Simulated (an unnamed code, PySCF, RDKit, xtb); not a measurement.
**CH5FOSi: a search for the lowest isomer**

Given the formula CH5FOSi and nothing else, which arrangement of the atoms is the most stable in the gas at 400 K, and what are its properties?

The funnel: GFN2-xTB relaxations, single points with a density functional, relaxations at PBE0-D3(BJ)/def2-SVP, harmonic vibrations, and a last energy at a higher level. All values are calculated.

4 further runs of the same task are left out: 4 set aside as unsound or not needed.

## 1. Candidates

All bonding patterns within simple valence rules are listed by program: one Lewis structure each, at most two rings and one unusual centre or charged pair. O–O, O–halogen and N–halogen bonds and N–N–N chains are not drawn. That gives 10 candidates.

| label | SMILES | spin |
| --- | --- | --- |
| c055 | C[Si@H](O)F | singlet |
| c112 | O[SiH2]CF | singlet |
| c121 | FCO[SiH3] | singlet |
| c131 | C[OH+][SiH-]F | singlet |
| c528 | C[Si-]([OH2+])F | singlet |
| c626 | [OH2+][SiH-]CF | singlet |
| c686 | FC[OH+][SiH2-] | singlet |
| c698 | CO[SiH2]F | singlet |
| c728 | OC[SiH2]F | singlet |
| c902 | O[C@H](F)[SiH3] | singlet |

Candidates are built by distance geometry, with a force field where one applies, in up to four conformers (letters a to d). 2 starts with atoms placed at random are added, to find patterns that the rules miss.

## 2. Search with GFN2-xTB

All 20 starts are relaxed the same way. One of them, c131b (enumerated, embedded by distance geometry and MMFF94), in full:

start.xyz

```xyz
9
c131b
C     -0.791037    -0.681291     0.442427
F     -3.227847    -2.601603    -0.489489
O     -0.848412    -1.556529    -0.643590
Si    -1.666614    -3.006602    -0.408108
H     -0.268014     0.239528     0.154610
H     -0.220338    -1.137468     1.290635
H     -1.779093    -0.368598     0.792841
H     -1.361247    -1.117113    -1.425714
H     -1.303428    -3.822855    -1.549875
```

Run with:

```sh
$ xtb start.xyz --gfn 2 --opt
```

The log of the run (excerpt; [...] marks lines left out):

```text
* xtb version 6.7.1
[...]
          :  # basis functions                  27          :
[...]
          :  # electrons                        26          :
[...]
          :  Hamiltonian                  GFN2-xTB          :
[...]
          :  net charge                          0          :
          :  unpaired electrons                  0          :
[...]
   *** convergence criteria satisfied after 12 iterations ***
[...]
   *** GEOMETRY OPTIMIZATION CONVERGED AFTER 21 ITERATIONS ***
[...]
   *** convergence criteria satisfied after 3 iterations ***
[...]
         ::                     SUMMARY                     ::
         :::::::::::::::::::::::::::::::::::::::::::::::::::::
         :: total energy             -15.212184716500 Eh    ::
         :: gradient norm              0.000709501075 Eh/a0 ::
         :: HOMO-LUMO gap              3.205781072942 eV    ::
         ::.................................................::
         :: SCC energy               -15.300748886611 Eh    ::
         :: -> isotropic ES            0.040109089781 Eh    ::
         :: -> anisotropic ES         -0.001792625702 Eh    ::
         :: -> anisotropic XC         -0.013225391983 Eh    ::
         :: -> dispersion             -0.004168268342 Eh    ::
         :: repulsion energy           0.088564170112 Eh    ::
         :: add. restraining           0.000000000000 Eh    ::
         :: total charge              -0.000000000000 e     ::
         :::::::::::::::::::::::::::::::::::::::::::::::::::::
[...]
        13        2.0000           -0.3107696              -8.4565 (HOMO)
        14                         -0.1929593              -5.2507 (LUMO)
[...]
     #   Z          covCN         q      C6AA      α(0)
     1   6 C        3.624     0.030    20.493     6.524
     2   9 F        0.703    -0.361    13.054     4.266
     3   8 O        1.945    -0.402    20.841     6.165
     4  14 Si       1.909     0.384   184.778    28.891
     5   1 H        0.924     0.041     2.430     2.438
     6   1 H        0.925     0.062     2.171     2.304
     7   1 H        0.924     0.047     2.356     2.401
     8   1 H        0.805     0.315     0.678     1.294
     9   1 H        0.914    -0.117     6.190     3.892
[...]
     #   Z sym  total        # sym  WBO       # sym  WBO       # sym  WBO
 ---------------------------------------------------------------------------
     1   6 C    3.939 --     3 O    0.993     6 H    0.986     7 H    0.985
                             5 H    0.981
     2   9 F    1.066 --     4 Si   1.024
     3   8 O    2.112 --     1 C    0.993     8 H    0.889     4 Si   0.187
     4  14 Si   2.150 --     2 F    1.024     9 H    0.947     3 O    0.187
     5   1 H    0.998 --     1 C    0.981
     6   1 H    0.996 --     1 C    0.986
     7   1 H    0.998 --     1 C    0.985
     8   1 H    0.901 --     3 O    0.889
     9   1 H    0.986 --     4 Si   0.947
 ---------------------------------------------------------------------------
[...]
molecular dipole:
                 x           y           z       tot (Debye)
 q only:        0.709       0.319       0.521
   full:        0.514       0.825      -0.221       2.534
molecular quadrupole (traceless):
[...]
          | TOTAL ENERGY              -15.212184716500 Eh   |
          | GRADIENT NORM               0.000709501075 Eh/α |
          | HOMO-LUMO GAP               3.205781072942 eV   |
           -------------------------------------------------
[...]
```

## 3. What the search left

20 of the 20 relaxations converged. 20 distinct structures remain:

| label | start | SMILES after | spin | energy (kcal/mol) | note |
| --- | --- | --- | --- | --- | --- |
| c698b | drawn | CO[SiH2]F | singlet | 0.0 |  |
| c698a | drawn | CO[SiH2]F | singlet | 0.4 |  |
| c055a | drawn | C[Si@H](O)F | singlet | 2.7 |  |
| c121a | drawn | FCO[SiH3] | singlet | 37.4 |  |
| c121b | drawn | FCO[SiH3] | singlet | 39.3 |  |
| c728a | drawn | OC[SiH2]F | singlet | 42.3 |  |
| c728b | drawn | OC[SiH2]F | singlet | 42.4 |  |
| c728c | drawn | OC[SiH2]F | singlet | 42.8 |  |
| c112a | drawn | O[SiH2]CF | singlet | 46.3 |  |
| c112b | drawn | O[SiH2]CF | singlet | 47.1 |  |
| c528a | drawn | [CH3][Si][F].[OH2] ‡ | singlet | 73.8 | fell apart |
| c131b | drawn | [CH3][OH].[F][SiH] ‡ | singlet | 75.1 | fell apart |
| c131a | drawn | [CH3][OH].[F][SiH] ‡ | singlet | 75.8 | fell apart |
| c902a | drawn | O[C@H](F)[SiH3] | singlet | 77.5 |  |
| c859 | random | [CH3][Si][OH].[FH] ‡ | singlet | 80.8 | fell apart |
| c626a | drawn | [F][CH2][SiH].[OH2] ‡ | singlet | 121.1 | fell apart |
| c686a | drawn | [OH][CH2][F].[SiH2] ‡ | singlet | 121.4 | fell apart |
| c686b | drawn | [OH][CH2][F].[SiH2] ‡ | singlet | 121.6 | fell apart |
| c626b | drawn | [F][CH2][SiH].[OH2] ‡ | singlet | 124.3 | fell apart |
| c298 | random | [C][SiH][F].[H][H].[OH2] ‡ | singlet | 192.6 | fell apart |

‡ marks the bonded skeleton alone, with all bonds drawn single: no Lewis structure was assigned that passes a check against the bond lengths.

## 4. Screening with a density functional

A choice of the minima (the low ones first, few conformers of a pattern, up to a cap) and the lowest that fell apart get a single point at r2SCAN-D4/def2-SVP on the tight-binding geometry, and one at HF/STO-3G for comparison. The lowest singlets are also tried as triplets at the same geometry (label ending in t). The first, c698b:

input.yaml

```yaml
crystal:
  periodic: [false, false, false]
  atoms:
    - {symbol: C, position_ang: [-1.511993, -0.137415, -1.077311]}
    - {symbol: F, position_ang: [0.857606, -0.873312, 1.861266]}
    - {symbol: O, position_ang: [-0.760009, -0.360213, 0.072798]}
    - {symbol: Si, position_ang: [0.752123, -0.875340, 0.268729]}
    - {symbol: H, position_ang: [-2.499431, 0.210641, -0.770781]}
    - {symbol: H, position_ang: [-1.619686, -1.057046, -1.657155]}
    - {symbol: H, position_ang: [-1.043922, 0.621516, -1.708871]}
    - {symbol: H, position_ang: [0.950185, -2.245882, -0.176025]}
    - {symbol: H, position_ang: [1.742632, 0.064891, -0.231518]}
basis:
  gaussian: {orbitals: def2-SVP}
total_charge: 0
hamiltonian: {xc: r2scan, dispersion: d4}
scf: {lower_state_search: off}
```

Run with:

```sh
$ dft run input.yaml --threads 2 --pin off --max-ram 4350MiB --events-out events.jsonl --progress --plain --runs-dir runs
```

The log of the run (excerpt; [...] marks lines left out):

```text
Warning: RAYON_NUM_THREADS=2 ignored (pool sized by the plan → 2); use --threads N
Functional definition: r2SCAN
  name "r2SCAN"
[...]
935 factors; their error is unknown
[...]
mean field -13751.40177941 eV, -505.3546943584 hartree, gradient 1.7e-6 eV, S^2 0.000000; 0 other end points of the search recorded, 0 dependent functions left out
reference -13751.40178871 eV, -505.3546947003 hartree; 21, 21 occupied and 64, 64 virtual orbitals, 935 factors
Total energy: -13751.43563434 eV, -505.3559385041 hartree
Checks for a lower state left out: stability, starts, cluster_reference, orbital_swaps, neighbouring_geometries, increment
```

It took 0.44 s on 2 threads of AMD EPYC 9B45 (Zen 5), shared host.

Relative energies in kcal/mol, each column from its lowest structure that stays in one piece:

| label | SMILES | spin | GFN2-xTB | HF/STO-3G | r2SCAN-D4/def2-SVP |
| --- | --- | --- | --- | --- | --- |
| c055a | C[Si@H](O)F | singlet | 2.7 | 0.0 | 0.0 |
| c698a | CO[SiH2]F | singlet | 0.4 | 14.0 | 24.0 |
| c698b | CO[SiH2]F | singlet | 0.0 | 14.0 | 26.1 |
| c528a | [CH3][Si][F].[OH2] ‡ | singlet | 73.8 | 55.5 | 59.5 |
| c121a | FCO[SiH3] | singlet | 37.4 | 27.7 | 65.6 |
| c121b | FCO[SiH3] | singlet | 39.3 | 29.9 | 68.2 |
| c055at | C[Si@H](O)F | triplet | – | – | 182.2 |
| c698at | CO[SiH2]F | triplet | – | – | 202.4 |

‡ marks the bonded skeleton alone, with all bonds drawn single: no Lewis structure was assigned that passes a check against the bond lengths.

## 5. Refinement at PBE0-D3(BJ)/def2-SVP

3 candidates are relaxed at PBE0-D3(BJ)/def2-SVP (chosen among the lowest in one piece). The first, c055a:

input.yaml

```yaml
basis:
  gaussian:
    orbitals: def2-SVP
crystal:
  periodic: [false, false, false]
  atoms:
    - {symbol: C, position_ang: [-0.503006, -1.271784, -0.939470]}
    - {symbol: F, position_ang: [-0.610330, -1.380828, 1.868679]}
    - {symbol: O, position_ang: [-1.910373, 0.618223, 0.837458]}
    - {symbol: Si, position_ang: [-1.529594, -0.936868, 0.612638]}
    - {symbol: H, position_ang: [-0.994348, -0.893062, -1.830364]}
    - {symbol: H, position_ang: [0.477258, -0.803715, -0.879701]}
    - {symbol: H, position_ang: [-0.342722, -2.335820, -1.082228]}
    - {symbol: H, position_ang: [-2.792305, -1.630660, 0.729961]}
    - {symbol: H, position_ang: [-1.259412, 1.283913, 1.042766]}
hamiltonian:
  xc: {name: PBE0}
  dispersion: d3bj
scf:
  lower_state_search: off
relax:
  f_tol: 0.003
```

Run with:

```sh
$ dft run input.yaml --threads 2 --pin off --max-ram 4350MiB --events-out events.jsonl --progress --plain --runs-dir runs
```

The log of the run (excerpt; [...] marks lines left out):

```text
Warning: RAYON_NUM_THREADS=2 ignored (pool sized by the plan → 2); use --threads N
[...]
Functional definition: PBE0
  name "PBE0"
[...]
879 factors; integrals over basis functions are off by at most 4.6e-4 eV
[...]
mean field -13746.64880477 eV, -505.1800257619 hartree, gradient 3.4e-6 eV, S^2 0.000000; 0 other end points of the search recorded, 0 dependent functions left out
[...]
reference -13746.64882836 eV, -505.1800266290 hartree; 21, 21 occupied and 64, 64 virtual orbitals, 879 factors
relax step   1: F+E_penalty+E_count = -13746.77479190 eV  Δ(F+E_penalty+E_count) = +0.000e0 eV  max|allowed force component| = 1.094e0 eV/Å  Δτ_max = 0.0000 Å  (14 SCF iters, accepted)
[...]
relax step   3: F+E_penalty+E_count = -13746.85624541 eV  Δ(F+E_penalty+E_count) = -1.268e-2 eV  max|allowed force component| = 1.689e-1 eV/Å  Δτ_max = 0.0306 Å  (20 SCF iters, accepted)
[...]
Atom 0 at    -0.521437    -1.238655    -0.899300 Å, force    -0.000639    -0.000074    -0.000023 eV/Å
Atom 1 at    -0.624899    -1.493535     1.888836 Å, force    -0.000419     0.000382    -0.000497 eV/Å
Atom 2 at    -1.889980     0.639646     0.883263 Å, force     0.001198    -0.000617    -0.000587 eV/Å
Atom 3 at    -1.519432    -0.952316     0.640837 Å, force     0.001215     0.000253     0.001571 eV/Å
Atom 4 at    -1.065554    -0.890866    -1.790867 Å, force     0.000288     0.000066    -0.000274 eV/Å
Atom 5 at     0.441809    -0.705972    -0.854070 Å, force    -0.000431     0.000362     0.000165 eV/Å
Atom 6 at    -0.303447    -2.310463    -1.026281 Å, force     0.000045     0.000020     0.000021 eV/Å
Atom 7 at    -2.812728    -1.673683     0.660842 Å, force    -0.000671    -0.000138    -0.000388 eV/Å
Atom 8 at    -1.169165     1.275243     0.856478 Å, force    -0.000585    -0.000254     0.000014 eV/Å
Dipole moment:     0.213663     0.161129    -0.383565 e Å
Checks for a lower state left out: stability, starts, cluster_reference, orbital_swaps, neighbouring_geometries, increment
```

Run time: 6.9 s. Hardware: 2 threads of AMD EPYC 9B45 (Zen 5), shared host.

Energy change by step (eV): 0.0000, -0.0688, -0.0815, -0.0831, -0.0886, -0.0891, -0.0898, -0.0874, -0.0900, -0.0900, -0.0900.

After the run. Bond lengths: C1–Si4 1.857 Å, F2–Si4 1.628 Å, O3–Si4 1.652 Å, C1–H5 1.101 Å, C1–H6 1.102 Å, C1–H7 1.101 Å, Si4–H8 1.481 Å, O3–H9 0.961 Å. Some angles: C1–Si4–F2 106.8°, C1–Si4–O3 113.0°, F2–Si4–O3 109.3°, C1–Si4–H8 113.9°, F2–Si4–H8 107.9°, O3–Si4–H8 105.8°, Si4–C1–H5 110.9°, Si4–C1–H6 111.2°, Si4–C1–H7 110.6°, Si4–O3–H9 117.7°.

## 6. After refinement

| label | spin | r2SCAN-D4/def2-SVP (kcal/mol) | PBE0-D3(BJ)/def2-SVP, relaxed (kcal/mol) | time | note |
| --- | --- | --- | --- | --- | --- |
| c055a | singlet | 0.0 | 0.0 | 6.9 s |  |
| c698a | singlet | 24.0 | 23.0 | 6.9 s |  |
| c698b | singlet | 26.1 | 23.0 | 11 s | same minimum as c698a |

c055a: Bond lengths: C1–Si4 1.857 Å, F2–Si4 1.628 Å, O3–Si4 1.652 Å, C1–H5 1.101 Å, C1–H6 1.102 Å, C1–H7 1.101 Å, Si4–H8 1.481 Å, O3–H9 0.961 Å. Some angles: C1–Si4–F2 106.8°, C1–Si4–O3 113.0°, F2–Si4–O3 109.3°, C1–Si4–H8 113.9°, F2–Si4–H8 107.9°, O3–Si4–H8 105.8°, Si4–C1–H5 110.9°, Si4–C1–H6 111.2°, Si4–C1–H7 110.6°, Si4–O3–H9 117.7°.

c698a: Bond lengths: C1–O3 1.403 Å, F2–Si4 1.623 Å, O3–Si4 1.643 Å, C1–H5 1.106 Å, C1–H6 1.100 Å, C1–H7 1.103 Å, Si4–H8 1.480 Å, Si4–H9 1.489 Å. Some angles: C1–O3–Si4 125.9°, F2–Si4–O3 110.6°, O3–C1–H5 112.1°, O3–C1–H6 108.8°, O3–C1–H7 111.3°, F2–Si4–H8 108.5°, F2–Si4–H9 106.2°, O3–Si4–H8 106.8°, O3–Si4–H9 110.6°, H5–C1–H6 108.1°.

c698b: Bond lengths: C1–O3 1.403 Å, F2–Si4 1.623 Å, O3–Si4 1.643 Å, C1–H5 1.103 Å, C1–H6 1.106 Å, C1–H7 1.100 Å, Si4–H8 1.489 Å, Si4–H9 1.480 Å. Some angles: C1–O3–Si4 125.9°, F2–Si4–O3 110.6°, O3–C1–H5 111.3°, O3–C1–H6 112.1°, O3–C1–H7 108.7°, F2–Si4–H8 106.2°, F2–Si4–H9 108.5°, O3–Si4–H8 110.6°, O3–Si4–H9 106.8°, H5–C1–H6 108.2°.

## 7. Vibrations and thermal terms

The lowest few in one piece go on as finalists. Harmonic vibrations at PBE0-D3(BJ)/def2-SVP test each finalist and give the zero-point energy and the thermal terms. The first, c055a:

input.yaml

```yaml
crystal:
  periodic: [false, false, false]
  atoms:
    - {symbol: C, position_ang: [-0.521437, -1.238655, -0.899300]}
    - {symbol: F, position_ang: [-0.624899, -1.493535, 1.888836]}
    - {symbol: O, position_ang: [-1.889980, 0.639646, 0.883263]}
    - {symbol: Si, position_ang: [-1.519432, -0.952316, 0.640837]}
    - {symbol: H, position_ang: [-1.065554, -0.890866, -1.790867]}
    - {symbol: H, position_ang: [0.441809, -0.705972, -0.854070]}
    - {symbol: H, position_ang: [-0.303447, -2.310463, -1.026281]}
    - {symbol: H, position_ang: [-2.812728, -1.673683, 0.660842]}
    - {symbol: H, position_ang: [-1.169165, 1.275243, 0.856478]}
basis:
  gaussian: {orbitals: def2-SVP}
magnetization: {spin_polarized: false, initial_magnetization: 0}
hamiltonian: {xc: pbe0, dispersion: d3bj}
scf: {lower_state_search: "off"}
phonons: {}
```

Run with:

```sh
$ dft run input.yaml --threads 2 --pin off --max-ram 4350MiB --events-out events.jsonl --progress --plain --runs-dir runs
```

The log of the run (excerpt; [...] marks lines left out):

```text
Warning: RAYON_NUM_THREADS=2 ignored (pool sized by the plan → 2); use --threads N
Functional definition: PBE0
  name "PBE0"
[...]
881 factors; integrals over basis functions are off by at most 3.7e-4 eV
[...]
mean field -13746.73790864 eV, -505.1833002689 hartree, gradient 4.3e-6 eV, S^2 0.000000; 0 other end points of the search recorded, 0 dependent functions left out
[...]
reference -13746.73793198 eV, -505.1833011265 hartree; 21, 21 occupied and 64, 64 virtual orbitals, 881 factors
[...]
881 factors; integrals over basis functions are off by at most 3.7e-4 eV
mean field -13746.73776225 eV, -505.1832948891 hartree, gradient 1.0e-6 eV, S^2 0.000000; 0 other end points of the search recorded, 0 dependent functions left out
[...]
reference -13746.73778559 eV, -505.1832957468 hartree; 21, 21 occupied and 64, 64 virtual orbitals, 881 factors
[...]
881 factors; integrals over basis functions are off by at most 3.7e-4 eV
[...]
Atom 2 at    -1.889980     0.639646     0.883263 Å, force     0.001174    -0.000629    -0.000583 eV/Å
Atom 3 at    -1.519432    -0.952316     0.640837 Å, force     0.001213     0.000256     0.001542 eV/Å
Atom 4 at    -1.065554    -0.890866    -1.790867 Å, force     0.000296     0.000077    -0.000272 eV/Å
Atom 5 at     0.441809    -0.705972    -0.854070 Å, force    -0.000439     0.000367     0.000175 eV/Å
Atom 6 at    -0.303447    -2.310463    -1.026281 Å, force     0.000052     0.000008     0.000020 eV/Å
Atom 7 at    -2.812728    -1.673683     0.660842 Å, force    -0.000664    -0.000132    -0.000389 eV/Å
Atom 8 at    -1.169165     1.275243     0.856478 Å, force    -0.000565    -0.000241     0.000006 eV/Å
Dipole moment:     0.213666     0.161128    -0.383565 e Å
Vibrations: 150.51 200.75 238.74 302.91 340.41 662.05 712.16 751.64 825.14 841.45 887.27 923.59 973.30 1273.71 1423.89 1427.74 2306.44 3060.25 3163.88 3170.66 3937.53 cm⁻¹, zero-point energy 1.709371 eV
Checks for a lower state left out: stability, starts, cluster_reference, orbital_swaps, neighbouring_geometries, increment
```

It took 23 s on 2 threads of AMD EPYC 9B45 (Zen 5), shared host.

## 8. Zero-point energy and free-energy terms

At 400 K and 1 atm, ideal gas, rigid rotor and harmonic oscillator:

| label | SMILES | spin | point group | lowest mode (cm⁻¹) | zero-point (kcal/mol) | G − E (kcal/mol) |
| --- | --- | --- | --- | --- | --- | --- |
| c055a | C[Si@H](O)F | singlet | C1 | 151 | 39.4 | 12.7 |
| c698a | CO[SiH2]F | singlet | C1 | 79 | 39.5 | 12.4 |

Chiral structures get −RT ln 2 for their mirror image.

## 9. The final energy

Each finalist gets a single point at CCSD(T)/def2-TZVP.

c055a, CCSD(T)/def2-TZVP:

Edit input.yaml of step 7 so:

```diff
@@ -13,6 +13,6 @@
 basis:
-  gaussian: {orbitals: def2-SVP}
-magnetization: {spin_polarized: false, initial_magnetization: 0}
-hamiltonian: {xc: pbe0, dispersion: d3bj}
-scf: {lower_state_search: "off"}
-phonons: {}
+  gaussian:
+    orbitals: def2-TZVP
+correlation:
+  method: ccsd_t
+  frozen_orbitals: {C: 1, H: 0, O: 1, F: 1, Si: 5}
```

Run with:

```sh
$ dft run input.yaml --threads 2 --pin off --max-ram 4350MiB --events-out events.jsonl --progress --plain --runs-dir runs
```

The log of the run (excerpt; [...] marks lines left out):

```text
Warning: RAYON_NUM_THREADS=2 ignored (pool sized by the plan → 2); use --threads N
Functional definition: HF
  name "HF"
[...]
1073 factors; integrals over basis functions are off by at most 1.3e-3 eV
[...]
mean field -13721.51785969 eV, -504.2564805649 hartree, gradient 1.8e-6 eV, S^2 0.000000; 0 other end points of the search recorded, 0 dependent functions left out
8 core orbitals not correlated: weight in the atoms' cores, before any rotation towards them, 1.000 or more for the frozen orbitals, at most 0.000 for the correlated occupied ones
reference -13721.51785969 eV, -504.2564805649 hartree; 13, 13 occupied and 139, 139 virtual orbitals, 1073 factors
second order -21.14207556 eV of doubles, -0.00000000 eV of singles
cycle   1  -21.37133444 eV  change   -2.3e-1 eV  update   9.2e-2
[...]
cycle   9  -21.92181872 eV  change   -1.0e-5 eV  update   1.2e-5
perturbative correction -0.69909262 eV, -0.0256911798 hartree
Total energy: -13744.13877103 eV, -505.0877837236 hartree
```

Wall time 12 s (2 threads of AMD EPYC 9B45 (Zen 5), shared host); peak memory 1.3 GiB.

## 10. c698a at CCSD(T)/def2-TZVP

input.yaml

```yaml
crystal:
  periodic: [false, false, false]
  atoms:
    - symbol: C
      position_ang: [-1.027042, 0.757334, 0.554284]
    - symbol: F
      position_ang: [0.479005, 0.411139, -2.486335]
    - symbol: O
      position_ang: [-1.189104, -0.188410, -0.469911]
    - symbol: Si
      position_ang: [-0.003241, -0.749440, -1.459563]
    - symbol: H
      position_ang: [-0.116485, 0.570299, 1.152780]
    - symbol: H
      position_ang: [-1.895196, 0.702010, 1.227565]
    - symbol: H
      position_ang: [-0.969164, 1.781756, 0.149000]
    - symbol: H
      position_ang: [-0.590913, -1.856596, -2.245776]
    - symbol: H
      position_ang: [1.200278, -1.131783, -0.669980]
basis:
  gaussian:
    orbitals: def2-TZVP
correlation:
  method: ccsd_t
  frozen_orbitals: {C: 1, H: 0, O: 1, F: 1, Si: 5}
```

Run with:

```sh
$ dft run input.yaml --threads 2 --pin off --max-ram 4350MiB --events-out events.jsonl --progress --plain --runs-dir runs
```

The log of the run (excerpt; [...] marks lines left out):

```text
Warning: RAYON_NUM_THREADS=2 ignored (pool sized by the plan → 2); use --threads N
Functional definition: HF
  name "HF"
[...]
1076 factors; integrals over basis functions are off by at most 1.2e-3 eV
[...]
mean field -13720.59849096 eV, -504.2226943870 hartree, gradient 2.4e-6 eV, S^2 0.000000; 0 other end points of the search recorded, 0 dependent functions left out
8 core orbitals not correlated: weight in the atoms' cores, before any rotation towards them, 1.000 or more for the frozen orbitals, at most 0.000 for the correlated occupied ones
reference -13720.59849096 eV, -504.2226943870 hartree; 13, 13 occupied and 139, 139 virtual orbitals, 1076 factors
second order -20.95195675 eV of doubles, -0.00000000 eV of singles
cycle   1  -21.19632796 eV  change   -2.4e-1 eV  update   9.7e-2
[...]
cycle   9  -21.80178296 eV  change   -1.8e-5 eV  update   1.4e-5
perturbative correction -0.69506045 eV, -0.0255430003 hartree
Total energy: -13743.09533436 eV, -505.0494381332 hartree
```

Wall time 12 s (2 threads of AMD EPYC 9B45 (Zen 5), shared host); peak memory 1.3 GiB.

(Part 1 of 2 ends here.)
